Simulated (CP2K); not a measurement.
# PM6 run of CHBrSe (SMILES [Se]=CBr), part 2 of 2

CP2K 2026.2. The steps go on from the part before.

## 3. The doublet anion

run.py reads:

```python
import numpy as np
from ase import Atoms
from ase.calculators.cp2k import CP2K

atoms = Atoms(['Se', 'C', 'Br', 'H'],
              positions=[(0.862080, -0.742280, 1.309650),
                         (-0.075970, -0.134600, -0.023710),
                         (0.013350, 1.613560, -0.726340),
                         (-0.799460, -0.736690, -0.559590)])
atoms.set_cell([9.7, 10.4, 10.0])
atoms.center()
template = """
&FORCE_EVAL
    METHOD QUICKSTEP
    &DFT
        CHARGE -1
        MULTIPLICITY 2
        UNRESTRICTED_KOHN_SHAM T
        &QS
            METHOD PM6
            EPS_DEFAULT 1.0E-10
            &SE
                &COULOMB
                    CUTOFF [angstrom] 50
                    RC_RANGE [angstrom] 0
                &END COULOMB
                &EXCHANGE
                    CUTOFF [angstrom] 50
                    RC_RANGE [angstrom] 0
                &END EXCHANGE
            &END SE
        &END QS
        &POISSON
            PERIODIC NONE
            POISSON_SOLVER ANALYTIC
        &END POISSON
        &SCF
            SCF_GUESS ATOMIC
            EPS_SCF 1.0E-06
            MAX_SCF 50
            &OT
                MINIMIZER DIIS
                PRECONDITIONER FULL_ALL
            &END OT
            &OUTER_SCF
                EPS_SCF 1.0E-06
                MAX_SCF 10
            &END OUTER_SCF
        &END SCF
        &PRINT
            &MOMENTS
                PERIODIC F
                REFERENCE COM
                MAX_MOMENT 1
            &END MOMENTS
            &MO_CUBES
                NLUMO 3
                NHOMO -1
                WRITE_CUBE F
            &END MO_CUBES
            &HIRSHFELD OFF
            &END HIRSHFELD
        &END PRINT
    &END DFT
    &SUBSYS
    &END SUBSYS
&END FORCE_EVAL
"""
calc = CP2K(command="cp2k.psmp -s", label="calc", inp=template, basis_set=None, basis_set_file=None, potential_file=None, pseudo_potential=None, xc=None, cutoff=None, max_scf=None, charge=None, uks=False,
            force_eval_method=None, print_level="LOW", poisson_solver=None, stress_tensor=False)
atoms.calc = calc
e = atoms.get_potential_energy()
f = atoms.get_forces()
print(f"energy = {e:.6f} eV")
print("forces (eV/angstrom):")
for s, v in zip(atoms.get_chemical_symbols(), f):
    print(f"{s:2s} {v[0]:10.5f} {v[1]:10.5f} {v[2]:10.5f}")
```

Run with:

```
$ OMP_NUM_THREADS=1 python run.py
```

Log:

```text
energy = -506.346403 eV
forces (eV/angstrom):
Se    1.26126   -0.78128    1.77588
C    -1.21969   -0.61496   -1.08691
Br   -0.05462    1.07444   -0.55517
H     0.01305    0.32180   -0.13380
```

calc.out:

```text
CP2K| version string:                                       CP2K version 2026.2
 CP2K| Input file name                                                  calc.inp

 GLOBAL| Basis set file name                                           BASIS_SET
 GLOBAL| Potential file name                                           POTENTIAL
 GLOBAL| Coordinate file name                                      __STD_INPUT__
 GLOBAL| Method name                                                        CP2K
 GLOBAL| Project name                                                       calc
 GLOBAL| Run type                                                   ENERGY_FORCE
 GLOBAL| FFT library                                                       FFTW3
 GLOBAL| Diagonalization library                                       ScaLAPACK
 GLOBAL| Global print level                                                  LOW
 GLOBAL| Total number of message passing processes                             1
 GLOBAL| Number of threads for this process                                    1
 GLOBAL| CPU model name           Intel(R) Xeon(R) Platinum 8259CL CPU @ 2.50GHz

 GENERATE|  Preliminary Number of Bonds generated:                             0
 GENERATE|  Achieved consistency in connectivity generation.

 *** WARNING in qs_kind_types.F:2264 :: Information provided in the input ***
 *** file regarding BASIS for KIND <Se> will be ignored!                  ***

 *** WARNING in qs_kind_types.F:2264 :: Information provided in the input ***
 *** file regarding BASIS for KIND <C> will be ignored!                   ***

 *** WARNING in qs_kind_types.F:2264 :: Information provided in the input ***
 *** file regarding BASIS for KIND <Br> will be ignored!                  ***

 *** WARNING in qs_kind_types.F:2264 :: Information provided in the input ***
 *** file regarding BASIS for KIND <H> will be ignored!                   ***

                                   2008 - 2015

 SEMIEMPIRICAL|                             Coulomb Integral cutoff/taper values
 SEMIEMPIRICAL| Cutoff [a.u.]                                             94.486
 SEMIEMPIRICAL| Taper  [a.u.]                                             94.486
 SEMIEMPIRICAL| Range  [a.u.]                                              0.000

 SEMIEMPIRICAL|                            Exchange Integral cutoff/taper values
 SEMIEMPIRICAL| Cutoff [a.u.]                                             94.486
 SEMIEMPIRICAL| Taper  [a.u.]                                             94.486
 SEMIEMPIRICAL| Range  [a.u.]                                              0.000

 TOTAL NUMBERS AND MAXIMUM NUMBERS

  Total number of            - Atomic kinds:                                   4
                             - Atoms:                                          4
                             - Shell sets:                                     8
                             - Shells:                                         8
                             - Primitive Cartesian functions:                 48
                             - Cartesian basis functions:                     19
                             - Spherical basis functions:                     18

  Maximum angular momentum of the orbital basis functions:                     2

 SCF PARAMETERS         Density guess:                                    ATOMIC
                        --------------------------------------------------------
                        max_scf:                                              50
                        max_scf_history:                                       0
                        max_diis:                                              4
                        --------------------------------------------------------
                        eps_scf:                                        1.00E-06
                        eps_scf_history:                                0.00E+00
                        eps_diis:                                       0.00E+00
                        eps_eigval:                                     1.00E-05
                        --------------------------------------------------------
                        level_shift [a.u.]:                             0.000000
                        --------------------------------------------------------
                        Outer loop SCF in use
                        No variables optimised in outer loop
                        eps_scf                                         1.00E-06
                        max_scf                                               10
                        No outer loop optimization
                        step_size                                       5.00E-01

 Extrapolation method: initial_guess

 Spin 1

 Number of electrons:                                                         10
 Number of occupied orbitals:                                                 10
 Number of molecular orbitals:                                                10

 Spin 2

 Number of electrons:                                                          9
 Number of occupied orbitals:                                                  9
 Number of molecular orbitals:                                                 9

 Number of orbital functions:                                                 18
 Number of independent orbital functions:                                     18

 SCF WAVEFUNCTION OPTIMIZATION

  ----------------------------------- OT ---------------------------------------
  Minimizer      : DIIS                : direct inversion
                                         in the iterative subspace
                                         using   7 DIIS vectors
                                         safer DIIS on
  Preconditioner : FULL_ALL            : diagonalization, state selective
  Precond_solver : DEFAULT
  stepsize       :    0.15000000                  energy_gap     :    0.08000000
  eps_taylor     :   0.10000E-15                  max_taylor     :             4
  ----------------------------------- OT ---------------------------------------

  Step     Update method      Time    Convergence         Total energy    Change
  ------------------------------------------------------------------------------
     1 OT DIIS     0.15E+00    0.0     0.12657902       -16.9858085914 -1.70E+01
     2 OT DIIS     0.15E+00    0.0     0.09126284       -17.7057038521 -7.20E-01
     3 OT DIIS     0.15E+00    0.0     0.04956404       -18.1916849572 -4.86E-01
     4 OT DIIS     0.15E+00    0.0     0.04044563       -18.2424019061 -5.07E-02
     5 OT DIIS     0.15E+00    0.0     0.02985087       -18.3457449490 -1.03E-01
     6 OT DIIS     0.15E+00    0.0     0.02813827       -18.3973018630 -5.16E-02
     7 OT DIIS     0.15E+00    0.0     0.02144168       -18.4600078674 -6.27E-02
     8 OT DIIS     0.15E+00    0.0     0.01928946       -18.4762962721 -1.63E-02
     9 OT DIIS     0.15E+00    0.0     0.01666281       -18.5081977433 -3.19E-02
    10 OT DIIS     0.15E+00    0.0     0.01132295       -18.5351035617 -2.69E-02
    11 OT DIIS     0.15E+00    0.0     0.01283586       -18.5463454320 -1.12E-02
    12 OT DIIS     0.15E+00    0.0     0.01013823       -18.5538249570 -7.48E-03
    13 OT DIIS     0.15E+00    0.0     0.00992469       -18.5614739309 -7.65E-03
    14 OT DIIS     0.15E+00    0.0     0.00958161       -18.5635469663 -2.07E-03
    15 OT SD       0.15E+00    0.0     0.01026820       -18.5724949241 -8.95E-03
    16 OT SD       0.15E+00    0.0     0.00810334       -18.5769741120 -4.48E-03
    17 OT DIIS     0.15E+00    0.0     0.00738511       -18.5801586883 -3.18E-03
    18 OT SD       0.15E+00    0.0     0.00762172       -18.5941432705 -1.40E-02
    19 OT DIIS     0.15E+00    0.0     0.00498661       -18.5961474958 -2.00E-03
    20 OT DIIS     0.15E+00    0.0     0.00619417       -18.5973769708 -1.23E-03
    21 OT DIIS     0.15E+00    0.0     0.00848621       -18.6016697880 -4.29E-03
    22 OT DIIS     0.15E+00    0.0     0.00902201       -18.6004812691  1.19E-03
    23 OT DIIS     0.15E+00    0.0     0.00626546       -18.6036196730 -3.14E-03
    24 OT DIIS     0.15E+00    0.0     0.00457403       -18.6047158643 -1.10E-03
    25 OT DIIS     0.15E+00    0.0     0.00222281       -18.6063974004 -1.68E-03
    26 OT DIIS     0.15E+00    0.0     0.00190930       -18.6067984998 -4.01E-04
    27 OT DIIS     0.15E+00    0.0     0.00109002       -18.6072583147 -4.60E-04
[... 9 lines of this table left out ...]
    37 OT DIIS     0.15E+00    0.0     0.00005925       -18.6078880271 -1.10E-06
    38 OT DIIS     0.15E+00    0.0     0.00003584       -18.6078884271 -4.00E-07
    39 OT DIIS     0.15E+00    0.0     0.00002051       -18.6078886449 -2.18E-07
    40 OT DIIS     0.15E+00    0.0     0.00001304       -18.6078887008 -5.59E-08
    41 OT DIIS     0.15E+00    0.0     0.00000931       -18.6078887165 -1.57E-08
    42 OT DIIS     0.15E+00    0.0     0.00000675       -18.6078887260 -9.56E-09
    43 OT DIIS     0.15E+00    0.0     0.00000538       -18.6078887311 -5.08E-09
    44 OT DIIS     0.15E+00    0.0     0.00000466       -18.6078887342 -3.12E-09
    45 OT DIIS     0.15E+00    0.0     0.00000292       -18.6078887416 -7.35E-09
    46 OT DIIS     0.15E+00    0.0     0.00000192       -18.6078887446 -3.08E-09
    47 OT DIIS     0.15E+00    0.0     0.00000156       -18.6078887453 -6.17E-10
    48 OT DIIS     0.15E+00    0.0     0.00000111       -18.6078887457 -4.74E-10
    49 OT DIIS     0.15E+00    0.0     0.00000058       -18.6078887460 -2.95E-10

  *** SCF run converged in    49 steps ***

  Core-core repulsion energy [eV]:                            575.20530371819984
  Core Hamiltonian energy [eV]:                              -799.64155741001969
  Two-electron integral energy [eV]:                         -563.82029947308513
  Electronic energy [eV]:                                   -1081.55170714656219

  Total energy [eV]:                                         -506.34640342836229

  Atomic reference energy [eV]:                               505.86788579553968
  Heat of formation [kcal/mol]:                               -11.03487963440521

  outer SCF iter =    1 RMS gradient =   0.58E-06 energy =        -18.6078887460
  outer SCF loop converged in   1 iterations or   49 steps

 SE_DIPOLE| Dipole type                                             non-periodic
 SE_DIPOLE| Moment [a.u.]           0.44463358      -0.89407305       0.91000973
 SE_DIPOLE| Moment [Debye]          1.13014572      -2.27250681       2.31301379
 SE_DIPOLE| Derivative [a.u.]       0.00000000       0.00000000       0.00000000

 *** WARNING in qs_scf_post_se.F:140 :: Printing of MO cube files not ***
 *** implemented for Semi-Empirical method.                           ***

 ENERGY| Total FORCE_EVAL ( QS ) energy [hartree]            -18.607888746078949

 -------------------------------------------------------------------------------
 -                                                                             -
 -                                T I M I N G                                  -
 -                                                                             -
 -------------------------------------------------------------------------------
 SUBROUTINE                       CALLS  ASD         SELF TIME        TOTAL TIME
                                MAXIMUM       AVERAGE  MAXIMUM  AVERAGE  MAXIMUM
 CP2K                                 1  1.0    0.117    0.117    1.377    1.377
 qs_forces                            1  2.0    0.000    0.000    1.244    1.244
 qs_energies                          1  3.0    0.000    0.000    1.239    1.239
 scf_env_do_scf                       1  4.0    0.000    0.000    1.233    1.233
 scf_env_do_scf_inner_loop           49  5.0    0.004    0.004    1.217    1.217
 qs_scf_new_mos                      49  6.0    0.000    0.000    1.135    1.135
 qs_scf_loop_do_ot                   49  7.0    0.001    0.001    1.135    1.135
 ot_scf_mini                         49  8.0    0.001    0.001    1.087    1.087
 dbcsr_multiply_generic            2172 11.3    0.062    0.062    0.972    0.972
 ot_mini                             49  9.0    0.001    0.001    0.728    0.728
 qs_ot_get_derivative                98 10.0    0.001    0.001    0.582    0.582
 make_m2s                          4344 12.3    0.032    0.032    0.466    0.466
 qs_ot_get_derivative_diag           96 11.0    0.002    0.002    0.444    0.444
 make_images                       4344 13.3    0.065    0.065    0.288    0.288
 qs_ot_get_p                        100  9.0    0.001    0.001    0.268    0.268
 -------------------------------------------------------------------------------

 -------------------------------------------------------------------------------
```

It took 3.3 s on 1 thread of Intel Xeon Platinum 8259CL at 2.50GHz (Skylake/Cascade Lake), shared host; peak memory 0.19 GiB.

## 4. Outcome

This closing draws on all 2 parts.

Level: PM6.

| quantity | value |
| --- | --- |
| singlet CHBrSe: total energy | -18.51266 Eh |
| singlet CHBrSe: dipole moment | 1.12 D |
| singlet CHBrSe: HOMO energy | -8.76 eV |
| singlet CHBrSe: LUMO energy | -2.13 eV |
| singlet CHBrSe: HOMO–LUMO gap | 6.63 eV |
| singlet CHBrSe: heat of formation | 48.7 kcal/mol |
| doublet anion: total energy | -18.60789 Eh |
| doublet anion: heat of formation | -11.0 kcal/mol |
| vertical electron affinity (to the doublet anion) | 2.591 eV |

What this shows: At fixed nuclei the extra electron is bound by 2.59 eV (60 kcal/mol). A minimal valence basis can't be trusted even for the sign of an electron affinity.
